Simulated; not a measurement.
# CH3FSn (SMILES [CH3][Sn][F]): PBE/def2-SVPD (core potential)

What is the vertical singlet–triplet gap of CH3FSn at PBE/def2-SVPD (core potential)? 

The calculation is run with an electronic-structure code.

41 further runs of the same task are left out: 41 set aside as unsound or not needed. Runs told in other sessions of the task aren't counted.

## (1) The molecule

The species is CH3FSn (6 atoms), meant as a singlet with charge 0. SMILES: `[CH3][Sn][F]`. The shape is that of a PBE0-D4/def2-TZVP optimisation.

Bond lengths: C1–Sn2 2.175 Å, Sn2–F3 1.952 Å, C1–H4 1.094 Å, C1–H5 1.094 Å, C1–H6 1.092 Å. Angles: C1–Sn2–F3 92.9°, Sn2–C1–H4 108.9°, Sn2–C1–H5 108.8°, Sn2–C1–H6 113.1°, H4–C1–H5 107.3°, H4–C1–H6 109.3°, H5–C1–H6 109.2°.

## (2) A single-point energy at PBE/def2-SVPD (core potential)

Contents of molecule.yaml:

```yaml
crystal:
  periodic: [false, false, false]
  atoms:
    - {symbol: C, position_ang: [-0.389800, 0.421200, -0.282900]}
    - {symbol: Sn, position_ang: [0.257100, -0.620500, 1.513600]}
    - {symbol: F, position_ang: [1.621600, -1.634100, 0.554100]}
    - {symbol: H, position_ang: [-0.684900, -0.317800, -1.033900]}
    - {symbol: H, position_ang: [0.458100, 0.979400, -0.691900]}
    - {symbol: H, position_ang: [-1.220000, 1.107700, -0.105200]}
basis:
  gaussian:
    orbitals: def2-SVPD
hamiltonian:
  xc: {name: PBE}
accuracy: high
output:
  orbitals: {seedname: orbitals}
```

On the command line:

```
$ dft run molecule.yaml --threads 1 --pin off --max-ram 2610MiB --events-out events.jsonl --progress --plain --runs-dir runs
```

What it wrote:

```text
Warning: RAYON_NUM_THREADS=1 ignored (pool sized by the plan → 1); use --threads N
Functional definition: PBE
  name "PBE"
  parameter kappa = 0.804
  parameter beta = 0.06672455060314922
  exchange = pbe_x(kappa = kappa, mu = beta*pi^2/3)
  correlation = pbe_c(beta = beta)
2143 factors; integrals over basis functions are off by at most 3.3e-9 eV
mean field evaluation 1: about -9616.7961 eV, gradient 7.1e1 eV
mean field evaluation 2: about -9514.1431 eV, gradient 2.1e2 eV
mean field evaluation 4: about -9627.3668 eV, gradient 2.0e1 eV
mean field evaluation 8: about -9628.2134 eV, gradient 2.3e-1 eV
mean field evaluation 16: about -9628.2136 eV, gradient 2.8e-5 eV
mean field -9628.21356503 eV, -353.8303222774 hartree, gradient 2.5e-8 eV, S^2 0.000000; 0 other end points of the search recorded, 0 dependent functions left out
reference -9628.21356873 eV, -353.8303224131 hartree; 20, 20 occupied and 79, 79 virtual orbitals, 2143 factors
Total energy: -9628.21356873 eV, -353.8303224131 hartree
```

Run time: 6.6 s. Hardware: 1 thread of Arm Neoverse V2, shared host; peak memory 0.27 GiB.

## (3) The triplet

Contents of run.yaml:

```yaml
crystal:
  periodic: [false, false, false]
  atoms:
    - {symbol: C, position_ang: [-0.389800, 0.421200, -0.282900]}
    - {symbol: Sn, position_ang: [0.257100, -0.620500, 1.513600]}
    - {symbol: F, position_ang: [1.621600, -1.634100, 0.554100]}
    - {symbol: H, position_ang: [-0.684900, -0.317800, -1.033900]}
    - {symbol: H, position_ang: [0.458100, 0.979400, -0.691900]}
    - {symbol: H, position_ang: [-1.220000, 1.107700, -0.105200]}
basis:
  gaussian:
    orbitals: def2-SVPD
accuracy: high
magnetization:
  spin_polarized: true
  initial_magnetization: 2
output:
  orbitals: {seedname: orbitals}
hamiltonian:
  xc: {name: PBE}
```

On the command line:

```
$ dft run run.yaml --threads 1 --pin off --max-ram 2610MiB --events-out events.jsonl --progress --plain --runs-dir runs
```

What it wrote, cut to the lines that bear on the results:

```text
Warning: RAYON_NUM_THREADS=1 ignored (pool sized by the plan → 1); use --threads N
[... 6 set-up lines as earlier in the session ...]
2143 factors; integrals over basis functions are off by at most 3.3e-9 eV
mean field evaluation 1: about -9615.8830 eV, gradient 4.7e1 eV
mean field evaluation 2: about -9538.6816 eV, gradient 1.4e2 eV
mean field evaluation 4: about -9625.2071 eV, gradient 1.4e1 eV
mean field evaluation 8: about -9626.0956 eV, gradient 2.1e-1 eV
mean field evaluation 16: about -9626.0959 eV, gradient 7.3e-5 eV
mean field -9626.09585253 eV, -353.7524977785 hartree, gradient 1.7e-8 eV, S^2 2.002647; 0 other end points of the search recorded, 0 dependent functions left out
reference -9626.09585598 eV, -353.7524979053 hartree; 21, 19 occupied and 78, 80 virtual orbitals, 2143 factors
Total energy: -9626.09585598 eV, -353.7524979053 hartree
```

It took 9.9 s on 1 thread of Arm Neoverse V2, shared host; peak memory 0.33 GiB.

## (4) Results

Level: PBE/def2-SVPD (core potential).

| quantity | value |
| --- | --- |
| singlet: total energy | -353.83032 Eh |
| singlet: HOMO energy | -5.69 eV |
| singlet: LUMO energy | -3.31 eV |
| singlet: HOMO–LUMO gap | 2.37 eV |
| triplet: total energy | -353.75250 Eh |
| triplet: HOMO energy (highest over α and β) | -3.71 eV |
| triplet: ⟨S²⟩ | 2.003 |
| vertical energy of the triplet above the singlet | 2.118 eV |

In words: At this shape the triplet lies 2.12 eV (49 kcal/mol) above the singlet.
